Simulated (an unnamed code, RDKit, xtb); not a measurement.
# C5H9AlO2: which of the isomers drawn lies lowest?

Which of a sample of isomers of C5H9AlO2 is the most stable in the gas at 298.15 K, and what are its properties? The sample is small against all isomers, and the most stable one of this formula need not be in it.

Plan: many cheap relaxations first (GFN2-xTB), then density-functional screening, relaxation at PBE0-D3(BJ)/def2-SVP, vibrations (at GFN2-xTB) and a final energy. The numbers are computed, not measured.

## Step 1: Possible bonding patterns

Isomers were taken from a list of plausible structures; this is a sample, not all of them. That gives 7 candidates.

```
label                        SMILES     spin
 c077       CCC1=[O+][AlH2-][O]C=C1  singlet
 c347       CCC1=C[O][AlH2-][O+]=C1  singlet
 c516           C=CC1C[O][AlH][O]C1  singlet
 c740       CCC1=CC=[O+][AlH2-][O]1  singlet
 c876  C[CH2][Al@@H-]1[O]C=CC=[O+]1  singlet
 c899        C=C[CH2][Al]1[O]CC[O]1  singlet
 c904    O=C[C@@H]1C=CC[O+]1[AlH3-]  singlet
```

Candidates are built by distance geometry, with a force field where one applies, in up to four conformers (letters a to d).

## Step 2: Cheap relaxation of all starts

All 15 starts are relaxed the same way. One of them, c899b (taken from a list of plausible isomers, embedded by distance geometry and UFF), in full:

start.xyz

```xyz
17
c899b
C     -0.875574     1.595567    -2.487111
C      0.269941     1.960515    -1.845044
C      0.437298     1.667092    -0.376344
C     -0.072663    -2.323281    -1.271933
C     -1.038291    -1.917122    -0.110646
Al     0.810078    -0.303031    -0.076029
O      0.881914    -1.372844    -1.540934
O     -0.359795    -1.247646     0.922968
H     -0.955995     1.843243    -3.535141
H     -1.629657     1.094060    -2.003977
H      1.071363     2.480570    -2.366379
H      1.302031     2.200428     0.035066
H     -0.467947     1.947154     0.187998
H     -0.644992    -2.551664    -2.166067
H      0.490544    -3.280163    -0.976587
H     -1.525519    -2.827683     0.318376
H     -1.843465    -1.283918    -0.542366
```

Run with:

```bash
$ xtb start.xyz --gfn 2 --opt
```

The program printed, cut to the lines that bear on the results:

```text
* xtb version 6.7.1
[...]
          :  # basis functions                  47          :
[...]
          :  # electrons                        44          :
[...]
          :  Hamiltonian                  GFN2-xTB          :
[...]
          :  net charge                          0          :
          :  unpaired electrons                  0          :
[...]
   *** convergence criteria satisfied after 14 iterations ***
[...]
   *** GEOMETRY OPTIMIZATION CONVERGED AFTER 42 ITERATIONS ***
[...]
   *** convergence criteria satisfied after 3 iterations ***
[...]
         ::                     SUMMARY                     ::
         :::::::::::::::::::::::::::::::::::::::::::::::::::::
         :: total energy             -24.534408423113 Eh    ::
         :: gradient norm              0.000996097179 Eh/a0 ::
         :: HOMO-LUMO gap              4.440044404682 eV    ::
         ::.................................................::
         :: SCC energy               -24.813314088745 Eh    ::
         :: -> isotropic ES            0.077784463046 Eh    ::
         :: -> anisotropic ES          0.004500239942 Eh    ::
         :: -> anisotropic XC          0.006935488789 Eh    ::
         :: -> dispersion             -0.010449036254 Eh    ::
         :: repulsion energy           0.278905665631 Eh    ::
         :: add. restraining           0.000000000000 Eh    ::
         :: total charge               0.000000000000 e     ::
         :::::::::::::::::::::::::::::::::::::::::::::::::::::
[...]
        22        2.0000           -0.3899475             -10.6110 (HOMO)
        23                         -0.2267788              -6.1710 (LUMO)
[...]
     #   Z          covCN         q      C6AA      α(0)
     1   6          2.860    -0.095    30.389     9.036
     2   6          2.960    -0.018    28.446     8.748
     3   6          3.668    -0.160    23.889     7.008
     4   6          4.001     0.073    19.298     6.241
     5   6          4.004     0.073    19.287     6.239
     6  13          3.083     0.462    91.331    19.475
     7   8          1.585    -0.377    20.455     6.103
     8   8          1.585    -0.381    20.517     6.113
     9   1          0.926     0.053     2.282     2.362
    10   1          0.931     0.067     2.123     2.278
    11   1          0.925     0.047     2.359     2.402
    12   1          0.924     0.059     2.213     2.326
    13   1          0.924     0.064     2.155     2.296
    14   1          0.924     0.034     2.525     2.485
[...]
molecular dipole:
                 x           y           z       tot (Debye)
 q only:        0.035       0.380      -0.132
   full:        0.063       0.487      -0.132       1.292
molecular quadrupole (traceless):
[...]
          | TOTAL ENERGY              -24.534408423113 Eh   |
          | GRADIENT NORM               0.000996097179 Eh/α |
          | HOMO-LUMO GAP               4.440044404682 eV   |
           -------------------------------------------------
[...]
```

## Step 3: What the search left

15 of the 15 relaxations converged; 3 ended on a minimum already found. 12 distinct structures remain:

```
label  start                             SMILES after     spin  energy (kcal/mol)           note
c740a  drawn                  CCC1=CC=[O+][AlH2-][O]1  singlet                0.0               
c347a  drawn                  CCC1=C[O][AlH2-][O+]=C1  singlet                4.9               
c516a  drawn                      C=CC1C[O][AlH][O]C1  singlet               14.7               
c516b  drawn                      C=CC1C[O][AlH][O]C1  singlet               15.4               
c516c  drawn                      C=CC1C[O][AlH][O]C1  singlet               16.9               
c876b  drawn             C[CH2][Al@@H-]1[O]C=CC=[O+]1  singlet               28.6               
c876a  drawn             C[CH2][Al@@H-]1[O]C=CC=[O+]1  singlet               28.9               
c899b  drawn                   C=C[CH2][Al]1[O]CC[O]1  singlet               36.0               
c899c  drawn                   C=C[CH2][Al]1[O]CC[O]1  singlet               36.3               
c904c  drawn  [CH]1[CH][CH]2[CH][O][AlH3][O]2[CH2]1 ‡  singlet               66.1  bonds changed
c904d  drawn               O=C[C@@H]1C=CC[O+]1[AlH3-]  singlet               68.4               
c904a  drawn               O=C[C@@H]1C=CC[O+]1[AlH3-]  singlet               69.7
```

‡ marks the bonded skeleton alone, with all bonds drawn single: no Lewis structure was assigned that passes a check against the bond lengths.

## Step 4: Second filter: single points

A choice of the minima (the low ones first, few conformers of a pattern, up to a cap) and the lowest that fell apart get a single point at r2SCAN-D4/def2-SVP on the tight-binding geometry, and one at HF/STO-3G for comparison. The lowest singlets are also tried as triplets at the same geometry (label ending in t). The first, c740a:

input.yaml

```yaml
crystal:
  periodic: [false, false, false]
  atoms:
    - {symbol: C, position_ang: [-2.645417, 0.923369, 0.441106]}
    - {symbol: C, position_ang: [-1.159105, 1.255715, 0.616665]}
    - {symbol: C, position_ang: [-0.331949, 0.115358, 0.090018]}
    - {symbol: C, position_ang: [-0.105185, -1.009689, 0.893425]}
    - {symbol: C, position_ang: [0.596921, -2.089104, 0.394431]}
    - {symbol: Al, position_ang: [1.017058, -0.969503, -2.149830]}
    - {symbol: O, position_ang: [1.073963, -2.163657, -0.780082]}
    - {symbol: O, position_ang: [0.105968, 0.193513, -1.099731]}
    - {symbol: H, position_ang: [-2.906294, 0.028582, 1.000997]}
    - {symbol: H, position_ang: [-2.870118, 0.754602, -0.609102]}
    - {symbol: H, position_ang: [-3.252833, 1.750261, 0.799498]}
    - {symbol: H, position_ang: [-0.942612, 1.419110, 1.672971]}
    - {symbol: H, position_ang: [-0.920574, 2.157830, 0.051806]}
    - {symbol: H, position_ang: [-0.480609, -1.032525, 1.901626]}
    - {symbol: H, position_ang: [0.762735, -2.956985, 1.046188]}
    - {symbol: H, position_ang: [2.429776, -0.409567, -2.405080]}
    - {symbol: H, position_ang: [0.058688, -1.480492, -3.245686]}
basis:
  gaussian: {orbitals: def2-SVP}
scf: {lower_state_search: off}
hamiltonian: {xc: {name: r2SCAN}, dispersion: d4}
```

Run with:

```bash
$ dft run input.yaml --threads 4 --pin off --max-ram 7830MiB --events-out events.jsonl --progress --plain --runs-dir runs
```

The program printed, cut to the lines that bear on the results:

```text
Warning: RAYON_NUM_THREADS=4 ignored (pool sized by the plan → 4); use --threads N
Functional definition: r2SCAN
  name "r2SCAN"
[...]
1791 factors; their error is unknown
[...]
mean field -16009.76767731 eV, -588.3481103307 hartree, gradient 4.7e-6 eV, S^2 0.000000; 0 other end points of the search recorded, 0 dependent functions left out
reference -16009.76769194 eV, -588.3481108684 hartree; 34, 34 occupied and 127, 127 virtual orbitals, 1791 factors
Total energy: -16009.88375287 eV, -588.3523760290 hartree
Checks for a lower state left out: stability, starts, cluster_reference, orbital_swaps, neighbouring_geometries, increment
```

Wall time 2.8 s (4 threads of Arm Neoverse V1, shared host); peak memory 0.23 GiB.

Relative energies in kcal/mol, each column from its lowest structure that stays in one piece:

```
 label                        SMILES     spin  GFN2-xTB  HF/STO-3G  r2SCAN-D4/def2-SVP
 c740a       CCC1=CC=[O+][AlH2-][O]1  singlet       0.0        2.9                 0.0
 c876a  C[CH2][Al@@H-]1[O]C=CC=[O+]1  singlet      28.9        0.0                 1.7
 c876b  C[CH2][Al@@H-]1[O]C=CC=[O+]1  singlet      28.6        0.5                 2.7
 c347a       CCC1=C[O][AlH2-][O+]=C1  singlet       4.9        8.3                 6.3
 c516b           C=CC1C[O][AlH][O]C1  singlet      15.4       12.9                17.5
 c516a           C=CC1C[O][AlH][O]C1  singlet      14.7       14.3                19.2
c876at  C[CH2][Al@@H-]1[O]C=CC=[O+]1  triplet         –          –                65.7
c740at       CCC1=CC=[O+][AlH2-][O]1  triplet         –          –                67.6
```

Measured from c740a, GFN2-xTB misplaces c876a by 27 kcal/mol against r2SCAN-D4/def2-SVP, so minima dropped on its energies alone could hide the lowest isomer.

## Step 5: Relaxing the best candidates

4 candidates are relaxed at PBE0-D3(BJ)/def2-SVP (chosen among the lowest in one piece, one conformer a pattern). The first, c740a:

Changes to input.yaml since step 4:

```diff
@@ -22,3 +22,5 @@
   gaussian: {orbitals: def2-SVP}
-scf: {lower_state_search: off}
-hamiltonian: {xc: {name: r2SCAN}, dispersion: d4}
+hamiltonian: {xc: pbe0, dispersion: d3bj}
+total_charge: 0
+scf: {lower_state_search: "off"}
+relax: {f_tol: 0.006}
```

Run with:

```bash
$ dft run input.yaml --threads 4 --pin off --max-ram 7830MiB --events-out events.jsonl --progress --plain --runs-dir runs
```

The program printed, cut to the lines that bear on the results:

```text
Warning: RAYON_NUM_THREADS=4 ignored (pool sized by the plan → 4); use --threads N
[...]
Functional definition: PBE0
  name "PBE0"
[...]
1779 factors; integrals over basis functions are off by at most 4.7e-4 eV
[...]
mean field -16001.86938993 eV, -588.0578536233 hartree, gradient 7.6e-6 eV, S^2 0.000000; 0 other end points of the search recorded, 0 dependent functions left out
[...]
reference -16001.86942764 eV, -588.0578550092 hartree; 34, 34 occupied and 127, 127 virtual orbitals, 1779 factors
relax step   1: F+E_penalty+E_count = -16002.23736509 eV  Δ(F+E_penalty+E_count) = +0.000e0 eV  max|allowed force component| = 1.009e0 eV/Å  Δτ_max = 0.0000 Å  (16 SCF iters, accepted)
[...]
relax step   8: F+E_penalty+E_count = -16002.38334638 eV  Δ(F+E_penalty+E_count) = +6.575e-4 eV  max|allowed force component| = 3.288e-1 eV/Å  Δτ_max = 0.1660 Å  (20 SCF iters, rejected (line search))
[...]
Atom 8 at    -3.264470     0.406418    -0.012518 Å, force    -0.000509    -0.000720    -0.000092 eV/Å
Atom 9 at    -2.333639     1.588406    -0.957511 Å, force     0.000272     0.000324    -0.001346 eV/Å
Atom 10 at    -3.166330     2.097001     0.535225 Å, force    -0.001008     0.000725     0.000267 eV/Å
Atom 11 at    -1.599529     0.649565     1.897049 Å, force     0.000429     0.000894    -0.000904 eV/Å
Atom 12 at    -0.724670     1.862672     0.962554 Å, force    -0.001378    -0.001358     0.000759 eV/Å
Atom 13 at     0.022460    -1.042374     2.105614 Å, force     0.000123    -0.000323    -0.000638 eV/Å
Atom 14 at     1.518093    -2.714606     1.165646 Å, force    -0.000298     0.000353     0.000214 eV/Å
Atom 15 at     1.854198    -0.233739    -2.765784 Å, force    -0.000163    -0.000374    -0.000158 eV/Å
Atom 16 at    -0.298216    -1.983856    -3.053370 Å, force    -0.000293     0.000129     0.000167 eV/Å
Dipole moment:    -0.276865     0.194770     0.924253 e Å
Checks for a lower state left out: stability, starts, cluster_reference, orbital_swaps, neighbouring_geometries, increment
```

It took 86 s on 4 threads of Arm Neoverse V1, shared host; peak memory 0.46 GiB.

Energy change by step (eV): 0.0000, -0.1070, -0.1277, -0.1324, -0.1357, -0.1420, -0.1466, -0.1460, -0.1501, -0.1526, -0.1517, -0.1545, -0.1567, -0.1581, -0.1593, -0.1603, -0.1616, -0.1623, -0.1629, -0.1635, -0.1639, -0.1641, -0.1643, -0.1643, -0.1643, -0.1643, -0.1643, -0.1644, -0.1644.

After the run. Some bond lengths: C1–C2 1.521 Å, C2–C3 1.501 Å, C3–C4 1.408 Å, C4–C5 1.393 Å, C5–O7 1.269 Å, Al6–O7 1.863 Å, C3–O8 1.272 Å, Al6–O8 1.864 Å, C1–H9 1.100 Å, C1–H10 1.098 Å, C1–H11 1.099 Å, C2–H12 1.100 Å, C2–H13 1.106 Å, C4–H14 1.089 Å, C5–H15 1.104 Å, Al6–H16 1.589 Å. Some angles: C1–C2–C3 113.7°, C2–C3–C4 120.5°, C2–C3–O8 116.5°, C4–C3–O8 123.0°, C3–C4–C5 122.2°, C4–C5–O7 126.4°, C5–O7–Al6 126.3°, O7–Al6–O8 93.2°, C3–O8–Al6 128.9°, C1–C2–H12 111.9°.

## Step 6: After refinement

```
label     spin  r2SCAN-D4/def2-SVP (kcal/mol)  PBE0-D3(BJ)/def2-SVP, relaxed (kcal/mol)  time
c740a  singlet                            0.0                                       0.0  86 s
c876a  singlet                            1.7                                       2.2  31 s
c347a  singlet                            6.3                                       6.8  33 s
c516b  singlet                           17.5                                      16.3  24 s
```

c740a: Some bond lengths: C1–C2 1.521 Å, C2–C3 1.501 Å, C3–C4 1.408 Å, C4–C5 1.393 Å, C5–O7 1.269 Å, Al6–O7 1.863 Å, C3–O8 1.272 Å, Al6–O8 1.864 Å, C1–H9 1.100 Å, C1–H10 1.098 Å, C1–H11 1.099 Å, C2–H12 1.100 Å, C2–H13 1.106 Å, C4–H14 1.089 Å, C5–H15 1.104 Å, Al6–H16 1.589 Å. Some angles: C1–C2–C3 113.7°, C2–C3–C4 120.5°, C2–C3–O8 116.5°, C4–C3–O8 123.0°, C3–C4–C5 122.2°, C4–C5–O7 126.4°, C5–O7–Al6 126.3°, O7–Al6–O8 93.2°, C3–O8–Al6 128.9°, C1–C2–H12 111.9°.

c876a: Some bond lengths: C1–C2 1.530 Å, C3–C4 1.397 Å, C4–C5 1.397 Å, C2–Al6 1.961 Å, C3–O7 1.265 Å, Al6–O7 1.878 Å, C5–O8 1.265 Å, Al6–O8 1.878 Å, C1–H9 1.103 Å, C1–H10 1.103 Å, C1–H11 1.103 Å, C2–H12 1.106 Å, C2–H13 1.106 Å, Al6–H14 1.589 Å, C3–H15 1.104 Å, C4–H16 1.089 Å. Some angles: C1–C2–Al6 114.5°, C3–C4–C5 121.2°, C4–C3–O7 125.8°, C4–C5–O8 125.8°, C2–Al6–O7 108.5°, C2–Al6–O8 108.5°, O7–Al6–O8 92.7°, C3–O7–Al6 127.2°, C5–O8–Al6 127.2°, C1–C2–H12 110.1°.

c347a: Some bond lengths: C1–C2 1.525 Å, C2–C3 1.507 Å, C3–C4 1.401 Å, C3–C5 1.401 Å, C4–O7 1.267 Å, Al6–O7 1.867 Å, C5–O8 1.267 Å, Al6–O8 1.867 Å, C1–H9 1.101 Å, C1–H10 1.101 Å, C1–H11 1.101 Å, C2–H12 1.103 Å, C2–H13 1.103 Å, C4–H14 1.106 Å, Al6–H15 1.588 Å, Al6–H16 1.588 Å. Some angles: C1–C2–C3 113.6°, C2–C3–C4 120.4°, C2–C3–C5 120.4°, C4–C3–C5 119.1°, C3–C4–O7 126.8°, C3–C5–O8 126.8°, C4–O7–Al6 127.4°, O7–Al6–O8 92.5°, C5–O8–Al6 127.4°, C1–C2–H12 109.7°.

c516b: Some bond lengths: C1–C2 1.333 Å, C2–C3 1.498 Å, C3–C4 1.540 Å, C3–C5 1.540 Å, C4–O7 1.402 Å, Al6–O7 1.709 Å, C5–O8 1.402 Å, Al6–O8 1.709 Å, C1–H9 1.095 Å, C1–H10 1.093 Å, C2–H11 1.099 Å, C3–H12 1.107 Å, C4–H13 1.109 Å, C4–H14 1.104 Å, Al6–H15 1.565 Å, C5–H16 1.104 Å. Some angles: C1–C2–C3 125.4°, C2–C3–C4 110.0°, C2–C3–C5 110.0°, C4–C3–C5 113.2°, C3–C4–O7 114.2°, C3–C5–O8 114.2°, C4–O7–Al6 121.1°, O7–Al6–O8 109.1°, C5–O8–Al6 121.1°, C1–C2–H11 118.8°.

## Step 7: Harmonic analysis of the finalists

The lowest few in one piece go on as finalists (c516b drops out). In this search the thermal terms come from GFN2-xTB at its own nearest minimum. The first, c740a:

start.xyz

```xyz
17
c740a
C     -2.601492     1.281406     0.062420
C     -1.354183     0.957636     0.870052
C     -0.477452    -0.082703     0.234906
C      0.180322    -1.042173     1.027655
C      1.034726    -1.996370     0.480378
Al     0.671317    -1.101489    -2.155472
O      1.322341    -2.134173    -0.747843
O     -0.353062    -0.024803    -1.029781
H     -3.264470     0.406418    -0.012518
H     -2.333639     1.588406    -0.957511
H     -3.166330     2.097001     0.535225
H     -1.599529     0.649565     1.897049
H     -0.724670     1.862672     0.962554
H      0.022460    -1.042374     2.105614
H      1.518093    -2.714606     1.165646
H      1.854198    -0.233739    -2.765784
H     -0.298216    -1.983856    -3.053370
```

Run with:

```bash
$ xtb start.xyz --gfn 2 --ohess tight
```

The program printed, cut to the lines that bear on the results:

```text
* xtb version 6.7.1
[...]
          :  # basis functions                  47          :
[...]
          :  # electrons                        44          :
[...]
          :  Hamiltonian                  GFN2-xTB          :
[...]
          :  net charge                          0          :
          :  unpaired electrons                  0          :
[...]
   *** convergence criteria satisfied after 13 iterations ***
[...]
   *** GEOMETRY OPTIMIZATION CONVERGED AFTER 41 ITERATIONS ***
[...]
   *** convergence criteria satisfied after 3 iterations ***
[...]
         ::                     SUMMARY                     ::
         :::::::::::::::::::::::::::::::::::::::::::::::::::::
         :: total energy             -24.591615683208 Eh    ::
         :: gradient norm              0.000418449490 Eh/a0 ::
         :: HOMO-LUMO gap              1.499561041034 eV    ::
         ::.................................................::
         :: SCC energy               -24.875562562485 Eh    ::
         :: -> isotropic ES            0.070199581645 Eh    ::
         :: -> anisotropic ES          0.006150133779 Eh    ::
         :: -> anisotropic XC          0.004930138260 Eh    ::
         :: -> dispersion             -0.012253900049 Eh    ::
         :: repulsion energy           0.283946879276 Eh    ::
         :: add. restraining           0.000000000000 Eh    ::
         :: total charge              -0.000000000000 e     ::
         :::::::::::::::::::::::::::::::::::::::::::::::::::::
[...]
        22        2.0000           -0.3687756             -10.0349 (HOMO)
        23                         -0.3136677              -8.5353 (LUMO)
[...]
molecular dipole:
                 x           y           z       tot (Debye)
 q only:       -0.582       0.634       1.936
   full:       -0.512       0.580       2.120       5.736
molecular quadrupole (traceless):
[...]
          | TOTAL ENERGY              -24.591615683208 Eh   |
          | TOTAL ENTHALPY            -24.457313231503 Eh   |
          | TOTAL FREE ENERGY         -24.502816246759 Eh   |
          | GRADIENT NORM               0.000418430650 Eh/α |
[...]
```

## Step 8: Zero-point energy and free-energy terms

As xtb prints them, at 298.15 K, with its own treatment of low modes:

```
label                        SMILES     spin  lowest mode (cm⁻¹)  zero-point (kcal/mol)  G − E (kcal/mol)
c740a       CCC1=CC=[O+][AlH2-][O]1  singlet                  40                   77.5              55.7
c876a  C[CH2][Al@@H-]1[O]C=CC=[O+]1  singlet                 31i                   77.9              56.2
c347a       CCC1=C[O][AlH2-][O+]=C1  singlet                  43                   77.5              55.8
```

c876a keeps an imaginary mode, a small one that points to a nearly free motion; the harmonic terms are rough for it.

## Step 9: Energies at the top level

Single points at CCSD(T)/def2-SVP + MP2/def2-TZVPP - MP2/def2-SVP on the refined geometries decide the order.

c740a, CCSD(T)/def2-SVP:

input.yaml

```yaml
crystal:
  periodic: [false, false, false]
  atoms:
    - {symbol: C, position_ang: [-2.601492, 1.281406, 0.062420]}
    - {symbol: C, position_ang: [-1.354183, 0.957636, 0.870052]}
    - {symbol: C, position_ang: [-0.477452, -0.082703, 0.234906]}
    - {symbol: C, position_ang: [0.180322, -1.042173, 1.027655]}
    - {symbol: C, position_ang: [1.034726, -1.996370, 0.480378]}
    - {symbol: Al, position_ang: [0.671317, -1.101489, -2.155472]}
    - {symbol: O, position_ang: [1.322341, -2.134173, -0.747843]}
    - {symbol: O, position_ang: [-0.353062, -0.024803, -1.029781]}
    - {symbol: H, position_ang: [-3.264470, 0.406418, -0.012518]}
    - {symbol: H, position_ang: [-2.333639, 1.588406, -0.957511]}
    - {symbol: H, position_ang: [-3.166330, 2.097001, 0.535225]}
    - {symbol: H, position_ang: [-1.599529, 0.649565, 1.897049]}
    - {symbol: H, position_ang: [-0.724670, 1.862672, 0.962554]}
    - {symbol: H, position_ang: [0.022460, -1.042374, 2.105614]}
    - {symbol: H, position_ang: [1.518093, -2.714606, 1.165646]}
    - {symbol: H, position_ang: [1.854198, -0.233739, -2.765784]}
    - {symbol: H, position_ang: [-0.298216, -1.983856, -3.053370]}
basis:
  gaussian:
    orbitals: def2-SVP
magnetization:
  spin_polarized: false
  initial_magnetization: 0
correlation:
  method: ccsd_t
  frozen_orbitals: {H: 0, Al: 5, O: 1, C: 1}
```

Run with:

```bash
$ dft run input.yaml --threads 4 --pin off --max-ram 7830MiB --events-out events.jsonl --progress --plain --runs-dir runs
```

The program printed, cut to the lines that bear on the results:

```text
Warning: RAYON_NUM_THREADS=4 ignored (pool sized by the plan → 4); use --threads N
Functional definition: HF
  name "HF"
[...]
1612 factors; integrals over basis functions are off by at most 1.6e-3 eV
[...]
mean field -15945.26050812 eV, -585.9775155876 hartree, gradient 1.1e-6 eV, S^2 0.000000; 0 other end points of the search recorded, 0 dependent functions left out
12 core orbitals not correlated: weight in the atoms' cores, before any rotation towards them, 1.000 or more for the frozen orbitals, at most 0.000 for the correlated occupied ones
reference -15945.26050812 eV, -585.9775155876 hartree; 22, 22 occupied and 127, 127 virtual orbitals, 1612 factors
second order -29.81156650 eV of doubles, -0.00000000 eV of singles
cycle   1  -30.47775040 eV  change   -6.7e-1 eV  update   1.5e-1
[...]
cycle  10  -31.57457385 eV  change   -2.3e-5 eV  update   1.8e-5
perturbative correction -1.07388427 eV, -0.0394645191 hartree
Total energy: -15977.90896624 eV, -587.1773242936 hartree
```

Wall time 57 s (4 threads of Arm Neoverse V1, shared host); peak memory 1.7 GiB.

(Continued in part 2 of 2.)
